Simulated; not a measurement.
# 2 C2H4 + 3 CH3CH2OH in a periodic box: molecular dynamics, part 2 of 2

The plan is to see how the packed molecules move, order and perhaps react. The start is relaxed first. Runs: 300 steps of 0.75 fs under a Langevin thermostat at 250 K; 400 steps of 0.75 fs under a Nosé-Hoover thermostat at 250 K. The molecules were packed at random to 0.709 g/cm³.

DFT PBEsol, plane waves, PAW, scalar-relativistic, no spin polarisation.

**7. Snapshots as a file**

Positions (Å) and forces (eV/Å):

```xyz
39
Lattice="7.691 0.000 0.000 0.000 7.691 0.000 0.000 0.000 7.691" Properties=species:S:1:pos:R:3:forces:R:3 pbc="T T T" time_fs=112.5 T=255 dE=0.6778
C     7.475    3.078    3.031   -2.547    0.997   -1.077
C     6.322    3.584    2.485    2.697    0.618    0.090
H     8.360    3.694    3.079    0.479    0.177    0.021
H     7.478    2.064    3.387    0.176   -0.666    0.347
H     6.379    4.616    2.025   -0.346   -0.907    0.588
H     5.424    3.003    2.363   -0.491   -0.272    0.014
C     1.152    6.665    6.080   -1.754   -0.522    0.486
C     0.149    7.437    6.508   -0.078   -0.383   -0.226
H     2.090    7.004    5.689    0.593    0.300   -0.255
H     0.917    5.604    6.130    0.556   -0.377   -0.130
H     0.217    8.507    6.452   -0.050    0.781    0.186
H    -0.804    7.003    6.883    0.575    0.233   -0.182
C     5.126    4.575    5.854    0.350    0.523   -1.689
C     3.703    4.388    5.428   -1.056    0.686    1.714
O     3.334    3.012    5.285    0.955    0.023    0.491
H     2.421    2.909    4.993   -0.337    0.269   -0.101
H     3.169    4.920    6.266   -0.541   -0.675   -0.408
H     3.436    4.943    4.532    0.197    0.191   -0.627
H     5.321    5.691    5.875   -0.102   -0.945    0.127
H     5.367    4.110    6.806    0.006   -0.152    0.324
H     5.714    4.159    5.021    0.634   -0.007    0.310
C     4.989    0.009    1.183   -0.418    0.340    0.968
C     4.306    0.398   -0.115    0.785   -0.439   -0.408
O     3.800    1.693    0.065   -0.376    0.368   -0.488
H     3.712    2.140   -0.821   -0.147   -0.250    0.265
H     5.154    0.424   -0.863   -0.593   -0.069    0.076
H     3.545   -0.345   -0.536    0.444    0.522    0.622
H     5.561   -0.931    1.162   -0.097   -0.013   -0.156
H     5.675    0.842    1.394    0.378   -0.145   -0.071
H     4.368    0.008    2.126   -0.062   -0.237   -0.939
C     1.323    7.900    1.781    0.579   -0.994    1.556
C     0.488    6.749    2.339    1.187    0.938    0.389
O    -0.405    7.076    3.360   -0.968    0.458   -0.085
H    -0.061    7.159    4.270    0.686   -0.182   -0.054
H    -0.113    6.323    1.576   -0.752   -0.748   -1.193
H     1.237    6.019    2.657    0.079   -0.662    0.215
H     2.059    7.606    1.026    0.209   -0.268    0.312
H     0.822    8.715    1.364   -1.567    1.392   -0.888
H     1.780    8.329    2.684    0.715    0.096   -0.124
39
Lattice="7.691 0.000 0.000 0.000 7.691 0.000 0.000 0.000 7.691" Properties=species:S:1:pos:R:3:forces:R:3 pbc="T T T" time_fs=225.0 T=258 dE=0.7908
C     7.221    3.055    2.562   -0.134   -0.268    0.060
C     6.023    3.543    2.302   -0.192    0.017    0.024
H     8.122    3.553    2.828    0.783    1.096   -0.031
H     7.340    1.996    2.571    0.003   -1.185    0.162
H     5.787    4.603    2.217   -0.013    0.165    0.119
H     5.236    2.802    2.178   -0.414    0.225   -0.355
C     0.814    6.485    6.440    0.191    0.386    0.174
C     0.155    7.618    6.711    1.249    0.078    0.581
H     1.874    6.313    6.766   -0.903    0.048   -0.064
H     0.275    5.691    5.923    0.234   -0.201   -0.297
H     0.578    8.393    7.377    0.124   -0.068   -0.433
H    -0.819    7.842    6.334   -0.939   -0.079   -0.279
C     5.039    5.069    5.492   -0.042    0.434    0.667
C     3.637    4.557    5.630   -0.864   -1.094   -0.722
O     3.594    3.096    5.636    0.956    0.177    0.133
H     2.904    2.633    5.147   -0.408    0.632   -0.506
H     3.270    4.827    6.614   -0.273    0.388    0.526
H     2.924    4.929    4.884   -0.030    0.134   -0.212
H     4.976    6.185    5.730    0.294   -1.077   -0.022
H     5.523    4.499    6.353    0.450    0.832   -1.154
H     5.500    4.994    4.468   -0.185   -0.381    0.919
C     5.064    0.035    0.896   -1.480    0.243    0.017
C     4.251    0.791   -0.132    0.581    0.924   -0.379
O     3.745    2.057    0.312    1.061   -1.324    1.597
H     3.506    2.442   -0.526   -0.338    1.285   -1.340
H     4.799    0.919   -1.117   -0.152   -0.022    0.631
H     3.378    0.227   -0.361   -1.114   -1.183   -0.475
H     4.873   -1.042    0.697    0.623    0.230    0.176
H     6.106    0.327    0.867    0.432   -0.104    0.268
H     4.591    0.268    1.877    0.517   -0.141   -0.123
C     1.832    7.670    2.294    1.254    0.547   -1.114
C     0.620    6.828    2.233    0.440   -1.509    0.990
O    -0.237    7.088    3.323    0.130    0.405    0.719
H     0.360    7.276    4.103   -0.653   -0.203   -0.421
H     0.042    6.933    1.299    0.094   -0.144    0.082
H     1.022    5.754    2.355   -0.684    0.704   -0.619
H     2.564    7.365    1.524   -0.195   -0.146   -0.160
H     1.720    8.746    2.102   -0.297    0.111    0.245
H     2.415    7.505    3.203   -0.102    0.063    0.615
```

On run 1: Against a set 250 K the second half averages 261 K with a spread of 25 K (in equilibrium 39 atoms would scatter by about 33 K, over a far longer run). Over the second half H atoms stand 0.9 Å (root mean square) from where they began, and the farthest move is 2.4 Å.

**8. Run 2**

400 steps of 0.75 fs under a Nosé-Hoover thermostat at 250 K, starting from the last frame of an earlier run, with new velocities.

The input, input.yaml:

```yaml
accuracy: low
crystal:
  lattice:
    - [7.691372, 0.0, 0.0]
    - [0.0, 7.691372, 0.0]
    - [0.0, 0.0, 7.691372]
  atoms:
    - { symbol: C, position: [0.93879769, 0.39725499, 0.33310138] }
    - { symbol: C, position: [0.78307646, 0.46064631, 0.29935118] }
    - { symbol: H, position: [1.05594327, 0.46188146, 0.36762582] }
    - { symbol: H, position: [0.95433647, 0.25956215, 0.33420051] }
    - { symbol: H, position: [0.75234831, 0.59852041, 0.28825594] }
    - { symbol: H, position: [0.68071062, 0.3642824, 0.28320027] }
    - { symbol: C, position: [0.10585798, 0.84314017, 0.8373144] }
    - { symbol: C, position: [0.0202066, 0.9904956, 0.87251327] }
    - { symbol: H, position: [0.24359755, 0.8207939, 0.8796245] }
    - { symbol: H, position: [0.03576621, 0.73991545, 0.77014176] }
    - { symbol: H, position: [0.07509876, 1.09125646, 0.95907366] }
    - { symbol: H, position: [-0.10641188, 1.01955535, 0.82345794] }
    - { symbol: C, position: [0.65507855, 0.65910493, 0.71401196] }
    - { symbol: C, position: [0.47292421, 0.59244503, 0.73196874] }
    - { symbol: O, position: [0.46728825, 0.40248207, 0.73280015] }
    - { symbol: H, position: [0.37755031, 0.3423803, 0.66925966] }
    - { symbol: H, position: [0.42513068, 0.62765146, 0.85985325] }
    - { symbol: H, position: [0.38014184, 0.64084977, 0.63503044] }
    - { symbol: H, position: [0.64700347, 0.80417163, 0.74500041] }
    - { symbol: H, position: [0.71805398, 0.58492171, 0.82602625] }
    - { symbol: H, position: [0.71505924, 0.64926764, 0.58094046] }
    - { symbol: C, position: [0.65836384, 0.00452848, 0.11654856] }
    - { symbol: C, position: [0.5526512, 0.10282605, -0.0171098] }
    - { symbol: O, position: [0.48690334, 0.26738066, 0.04054821] }
    - { symbol: H, position: [0.45585152, 0.31754028, -0.06837007] }
    - { symbol: H, position: [0.62398417, 0.11945509, -0.14518278] }
    - { symbol: H, position: [0.43915941, 0.02945975, -0.0469521] }
    - { symbol: H, position: [0.633574, -0.13543066, 0.09062851] }
    - { symbol: H, position: [0.79387795, 0.0425054, 0.11271848] }
    - { symbol: H, position: [0.59689362, 0.034797, 0.2441043] }
    - { symbol: C, position: [0.23821838, 0.99719291, 0.29823916] }
    - { symbol: C, position: [0.0806622, 0.88776918, 0.29036402] }
    - { symbol: O, position: [-0.03086473, 0.92162324, 0.43199958] }
    - { symbol: H, position: [0.04674041, 0.94598941, 0.53340285] }
    - { symbol: H, position: [0.00549638, 0.9013661, 0.16890094] }
    - { symbol: H, position: [0.13280668, 0.74813644, 0.30612954] }
    - { symbol: H, position: [0.33330318, 0.95755684, 0.19817531] }
    - { symbol: H, position: [0.22355874, 1.13711184, 0.27328911] }
    - { symbol: H, position: [0.31402206, 0.97573559, 0.41641147] }
basis:
  ecutwfc: 420.0
kpoints:
  mp_grid: { grid: [1, 1, 1] }
hamiltonian:
  xc: pbesol
scf:
  occupations: { method: fermi_dirac, width: 0.05 }
  lower_state_search: "off"
md:
  timestep: 0.75
  n_steps: 400
  ensemble: nvt_nose_hoover
  temperature: 250.0
  initial_velocities: maxwell_boltzmann
  seed: 237446
  nose_hoover: { tau: 100.0, chain_length: 3 }
```

Started as:

```sh
$ dft run input.yaml --threads 1 --pin off --max-ram 3072MiB --backend cpu --events-out ev --progress --plain --runs-dir out
```

The program printed, shortened:

```text
Warning: md: disabling space-group detection — thermal motion breaks the input geometry's symmetry, so no spatial operation reduces the k-mesh or symmetrises the density; time reversal is kept, so that k and −k are solved as one point where they differ and the mesh holds both, and exact [...]
Warning: RAYON_NUM_THREADS=1 ignored (pool sized by the plan → 1); use --threads N
[...]
Pseudopotentials: kind: paw
Pseudopotential: C, paw, valence charge 4, recommended cutoff 420 eV (normal), C.paw
Pseudopotential: H, paw, valence charge 1, recommended cutoff 420 eV (normal), H.paw
[...]
md step     4: t =     3.00 fs  T =   264.3 K  F+E_penalty+E_count = -4556.83333856 eV  E_kin = 1.298384 eV  conserved = -4555.53498703 eV  (8 SCF iters)
[...]
md step     6: t =     4.50 fs  T =   263.9 K  F+E_penalty+E_count = -4556.82941843 eV  E_kin = 1.296488 eV  conserved = -4555.53296463 eV  (5 SCF iters)
md step     7: t =     5.25 fs  T =   252.9 K  F+E_penalty+E_count = -4556.77288358 eV  E_kin = 1.242275 eV  conserved = -4555.53063092 eV  (4 SCF iters)
md step     8: t =     6.00 fs  T =   243.6 K  F+E_penalty+E_count = -4556.72492543 eV  E_kin = 1.196426 eV  conserved = -4555.52850785 eV  (4 SCF iters)
```

**9. The output, continued: dynamics from the last frame of the run before**

The log, continued, shortened:

```text
md step     9: t =     6.75 fs  T =   242.4 K  F+E_penalty+E_count = -4556.71836166 eV  E_kin = 1.190819 eV  conserved = -4555.52754086 eV  (5 SCF iters)
[...]
md step    24: t =    18.00 fs  T =   252.4 K  F+E_penalty+E_count = -4556.77149465 eV  E_kin = 1.239905 eV  conserved = -4555.53007619 eV  (5 SCF iters)
[...]
  atom   4  H      0.59237158    -0.28270525     0.01013241
  atom   5  H     -0.01532340    -0.41272213     0.14564158
  atom   6  H      0.83354308     0.02892800    -0.36017337
  atom   7  C     -0.49198408    -0.24779655     0.04454408
  atom   8  C     -1.46053890     0.09707667    -1.03403686
[...]
--- MD trajectory: 400 steps, t = 0.0 → 300.0 fs ---
  final state: T = 212.1 K   F+E_penalty+E_count = -4557.05995802 eV   E_kin = 1.041795 eV
  conserved energy: peak-to-peak 1.842e-2 eV (4.723e-4 eV/atom) over 300.0 fs
```

Wall time 16 min (1 thread of Arm Neoverse V1, shared host); peak memory 0.45 GiB.

**10. What the atoms did**

One step in 16; energies are changes from step 0; msd is the mean square displacement from the start, the centre of mass held:

```tsv
time (fs)	T (K)	potential energy change (meV/atom)	conserved energy change (meV/atom)	msd H (Å²)	msd C (Å²)	msd O (Å²)
0.0	250	0.0	0.00	0.000	0.000	0.000
12.0	261	-1.3	0.09	0.043	0.006	0.007
24.0	222	3.6	0.11	0.064	0.019	0.033
36.0	230	2.5	0.17	0.118	0.040	0.052
48.0	242	0.7	-0.01	0.207	0.064	0.075
60.0	246	-0.1	-0.16	0.309	0.103	0.084
72.0	254	-1.1	0.01	0.357	0.141	0.107
84.0	245	-0.3	-0.05	0.526	0.169	0.113
96.0	284	-5.3	0.14	0.566	0.225	0.130
108.0	315	-10.0	-0.14	0.684	0.276	0.140
120.0	294	-7.9	-0.04	0.801	0.333	0.148
132.0	315	-11.5	-0.22	0.922	0.398	0.173
144.0	267	-6.2	0.09	1.004	0.464	0.225
156.0	252	-5.7	-0.06	1.097	0.536	0.286
168.0	205	-1.1	0.08	1.245	0.592	0.347
180.0	231	-5.8	-0.07	1.333	0.669	0.380
192.0	198	-3.0	-0.06	1.542	0.719	0.400
204.0	208	-5.3	-0.12	1.621	0.787	0.402
216.0	176	-2.0	0.04	1.801	0.820	0.411
228.0	180	-3.2	-0.07	1.846	0.862	0.424
240.0	171	-2.5	-0.02	1.916	0.899	0.457
252.0	200	-6.6	-0.18	1.917	0.942	0.481
264.0	159	-1.3	0.05	1.973	0.960	0.487
276.0	192	-5.5	-0.05	1.964	1.007	0.504
288.0	192	-5.2	0.09	2.026	1.026	0.506
300.0	212	-7.7	-0.13	2.015	1.060	0.512
```

time (fs), T (K) and a bar:
```
      0.0        250 ##################
     12.8        269 #######################
     26.2        255 ####################
     39.0        253 ###################
     52.5        252 ###################
     65.2        263 ######################
     78.0        274 #########################
     91.5        282 ###########################
    104.2        287 #############################
    117.8        292 ##############################
    130.5        281 ###########################
    143.2        281 ###########################
    156.8        244 ################
    169.5        228 ############
    182.2        226 ###########
    195.8        205 #####
    208.5        213 ########
    222.0        186 
    234.8        201 ####
    247.5        220 ##########
    261.0        217 #########
    273.8        226 ###########
    287.2        195 ###
    300.0        212 #######
```

Pair distribution over the second half of the run:

```tsv
r (Å)	g H–H	g C–H	g C–C
0.68	0.00	0.00	0.00
0.84	0.00	0.00	0.00
1.00	0.00	6.64	0.00
1.16	0.00	10.00	0.00
1.32	0.00	0.00	5.75
1.48	0.00	0.00	5.40
1.64	0.52	0.00	1.23
1.80	2.48	0.04	0.00
1.96	0.70	0.88	0.00
2.12	0.51	3.10	0.00
2.28	1.05	1.12	0.00
2.44	1.61	0.15	0.00
2.60	1.48	0.33	0.00
2.76	0.99	0.50	0.00
2.92	0.88	0.58	0.00
3.08	1.24	0.86	0.00
3.24	0.68	0.97	0.05
3.40	0.68	0.85	0.54
3.56	0.94	0.81	0.46
3.72	0.87	0.98	1.08
```

First peaks of g(r) (not always the tallest), and, where a minimum follows, the mean number of second-named atoms round a first-named one up to the next minimum:

```tsv
pair	peak (Å)	height	minimum (Å)	neighbours
H–H	1.80	2.5	2.04	1.4
C–H	1.08	14.9	1.32	2.3
C–C	1.32	5.7	1.72	1.0
```

**11. Frames from the trajectory**

Positions (Å) and forces (eV/Å):

```xyz
39
Lattice="7.691 0.000 0.000 0.000 7.691 0.000 0.000 0.000 7.691" Properties=species:S:1:pos:R:3:forces:R:3 pbc="T T T" time_fs=150.0 T=233 dE=-0.1049
C     7.328    2.888    2.225    1.058   -0.399   -0.645
C     6.285    3.705    2.190    0.165   -0.163    0.492
H     8.238    3.230    1.644   -0.596   -0.546    0.744
H     7.352    1.868    2.687   -0.094    0.622   -0.325
H     6.416    4.681    1.755   -0.185    0.562   -0.352
H     5.338    3.505    2.676   -0.376   -0.213    0.103
C     0.409    7.206    6.464   -1.023    1.098   -0.066
C     0.008    8.395    5.981    0.618   -0.539    0.236
H     1.449    6.957    6.580    0.583   -0.254   -0.050
H    -0.355    6.510    6.803    0.076   -0.324    0.162
H     0.727    9.123    5.607    0.153    0.234    0.109
H    -1.041    8.682    5.926   -0.217   -0.069   -0.022
C     5.226    4.366    6.254   -0.478   -0.584   -2.562
C     3.964    4.709    5.482   -0.356   -1.068    0.550
O     3.054    3.603    5.654   -0.023    0.068    0.243
H     2.661    3.493    4.787   -0.595   -0.428   -0.397
H     3.454    5.626    5.790   -0.012    0.373    0.231
H     4.144    4.745    4.399    0.483    0.490   -0.043
H     5.803    5.260    6.125    1.121    0.528    0.370
H     5.114    4.002    7.264   -0.272    0.098    0.587
H     5.647    3.545    5.598    0.263    0.558    0.871
C     5.133    0.173    0.908   -1.247   -0.981   -2.433
C     4.196    0.578   -0.283    0.895    0.369   -0.277
O     3.649    1.852   -0.065    0.148    1.360   -1.799
H     3.630    2.379   -0.975   -0.411   -1.001    2.010
H     4.778    0.579   -1.281   -0.353   -0.187    1.062
H     3.365   -0.125   -0.457   -0.075   -0.499    0.239
H     5.244   -0.942    0.793    0.139    0.674    0.646
H     6.067    0.661    0.720    1.013    0.298    0.098
H     4.754    0.512    1.860   -0.413   -0.130    0.557
C     2.075    6.831    2.834    2.616    1.032    0.990
C     0.697    6.367    2.772   -1.201   -2.030   -0.305
O    -0.257    7.212    3.351    0.022    0.397    0.342
H     0.039    7.453    4.269   -0.155   -0.285   -0.288
H     0.430    6.347    1.690   -0.110   -0.217    0.106
H     0.588    5.280    3.141    0.041    1.040   -0.227
H     2.849    6.194    2.350   -0.566   -0.170    0.006
H     2.119    7.768    2.279    0.233    0.559   -0.067
H     2.534    7.043    3.868   -0.869   -0.275   -0.898
39
Lattice="7.691 0.000 0.000 0.000 7.691 0.000 0.000 0.000 7.691" Properties=species:S:1:pos:R:3:forces:R:3 pbc="T T T" time_fs=300.0 T=212 dE=-0.2997
C     7.711    2.628    2.262   -1.119    0.815   -0.367
C     6.550    3.299    2.313   -0.285    0.510    0.250
H     8.600    3.171    1.903    0.050   -0.439    0.194
H     7.668    1.553    2.411    0.592   -0.283    0.010
H     6.511    4.385    2.074   -0.015   -0.413    0.146
H     5.562    2.864    2.623    0.834    0.029   -0.360
C     0.294    7.862    6.568   -0.492   -0.248    0.044
C     0.291    9.096    6.089   -1.460    0.097   -1.034
H     1.233    7.514    6.949    0.529   -0.579    0.481
H    -0.594    7.196    6.635    0.454    0.430   -0.127
H     1.206    9.679    6.055    0.075    0.263    0.068
H    -0.641    9.498    5.606    0.741    0.039    0.476
C     5.092    4.222    6.465   -0.658    1.705   -1.142
C     4.262    4.302    5.201    0.307    1.807    0.246
O     3.015    3.717    5.496   -0.183   -0.848    0.140
H     2.616    3.366    4.694   -0.295   -0.112   -0.458
H     4.056    5.393    5.022    0.228   -0.300   -0.099
H     4.815    3.987    4.293   -0.413   -0.669    0.157
H     6.042    4.726    6.245    0.271   -0.189    0.310
H     4.519    4.837    7.183    0.350   -0.382    0.360
H     5.188    3.208    6.762    0.413   -1.113    0.661
C     4.812    0.020    0.685    0.074    0.577    0.378
C     3.969    0.585   -0.408   -1.073    0.516   -1.202
O     3.142    1.680    0.088    0.470    0.245   -0.963
H     3.051    2.392   -0.631    0.268   -1.099    0.820
H     4.584    0.986   -1.282   -0.464   -0.602    0.653
H     3.281   -0.255   -0.771    0.547    0.802   -0.059
H     5.323   -0.901    0.354   -0.172    0.015    0.140
H     5.596    0.764    0.942   -0.246   -0.346    0.332
H     4.115   -0.190    1.537    0.771    0.023   -0.279
C     2.169    6.892    3.253    0.805    1.037   -0.719
C     0.831    6.318    2.885   -0.179   -1.365   -0.008
O    -0.226    7.255    2.863    0.076    0.025   -0.369
H    -0.120    7.750    3.689   -0.185    0.246    0.449
H     0.844    5.778    1.896   -0.053    0.502    0.509
H     0.559    5.541    3.662    0.350    0.166   -0.532
H     3.016    6.190    3.177   -0.295   -0.221    0.149
H     2.520    7.794    2.676   -0.668   -0.601   -0.153
H     2.123    7.288    4.258    0.048   -0.040    0.898
```

On run 2: Against a set 250 K the second half averages 210 K with a spread of 23 K (in equilibrium 39 atoms would scatter by about 33 K, over a far longer run). The conserved energy strays from its start by at most 0.25 meV/atom, 0.8 % of the mean kinetic energy, so a step of 0.75 fs is short enough over this time. Over the second half H atoms stand 1.3 Å (root mean square) from where they began, and the farthest move is 3.0 Å.

**12. Outcome**

This closing draws on all 2 parts.

| quantity | value |
| --- | --- |
| relaxation of the start | 2 moves, 0.556 eV lower |
| run 1: length | 300 steps of 0.75 fs |
| run 1: temperature, first and last step | 244 and 258 K |
| run 1: temperature, second half | mean 261 K, from 190 to 316 K |
| run 1: potential energy, second half | +20 meV/atom from this run's first step |
| run 1: mean square displacement, second half | H 0.791, O 0.245, C 0.237 Å² |
| run 2: length | 400 steps of 0.75 fs |
| run 2: temperature, first and last step | 250 and 212 K |
| run 2: temperature, second half | mean 210 K, from 151 to 262 K |
| run 2: potential energy, second half | -6 meV/atom from this run's first step |
| run 2: largest change of the conserved energy | 0.25 meV/atom |
| run 2: mean square displacement, second half | H 1.7, C 0.827, O 0.427 Å² |

**Reading.** Mean temperatures of the second halves: 261 K, 210 K. In the last run: over the second half H atoms stand 1.3 Å (root mean square) from where they began, and the farthest move is 3.0 Å. Averages from a run of 300 fs with 39 atoms are rough. The nuclei move classically, without zero-point motion, which matters most for hydrogen. Accuracy level and mesh were kept low to afford the steps.
